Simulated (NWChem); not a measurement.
System: C$_{5}$H$_{8}$; SMILES C#CCCC

```xyz
13

C      0.2533     2.6434     0.0000
C     -0.1510     1.5015     0.0000
C     -0.6157     0.1199     0.0000
C      0.5158    -0.9127     0.0000
C      0.0004    -2.3422     0.0000
H      0.6065     3.6577     0.0000
H     -1.2632    -0.0399     0.8806
H     -1.2632    -0.0399    -0.8806
H      1.1564    -0.7386    -0.8802
H      1.1564    -0.7386     0.8802
H     -0.6191    -2.5471    -0.8881
H      0.8289    -3.0661     0.0000
H     -0.6191    -2.5471     0.8881
```
Atoms are numbered in this order, from 1.

Computed with NWChem. Pople sets run with spherical d functions. Geometry: optimised at PBE0/def2-SVP.

### Question
Taking B3LYP/def2-TZVP as the yardstick, which of these has the fewest basis functions while keeping “highest occupied level (eV)” within 0.1 eV of it: B3LYP/def2-SVPD; B3LYP/def2-SVP; B3LYP/6-31G*; B3LYP/STO-3G; B3LYP/3-21G?

### Answer
B3LYP/def2-SVPD.
```
level            basis functions  highest occupied level (eV)  relative time (rough)
---------------  ---------------  ---------------------------  ---------------------
B3LYP/STO-3G                  33                        -5.48                      1
B3LYP/3-21G                   61                        -7.14                      1
B3LYP/6-31G*                  86                        -6.97                      3
B3LYP/def2-SVP               110                        -7.25                      4
B3LYP/def2-SVPD              164                        -7.41                     10
B3LYP/def2-TZVP              203                        -7.37                     10
```

The yardstick is one finite set, not the basis-set limit.
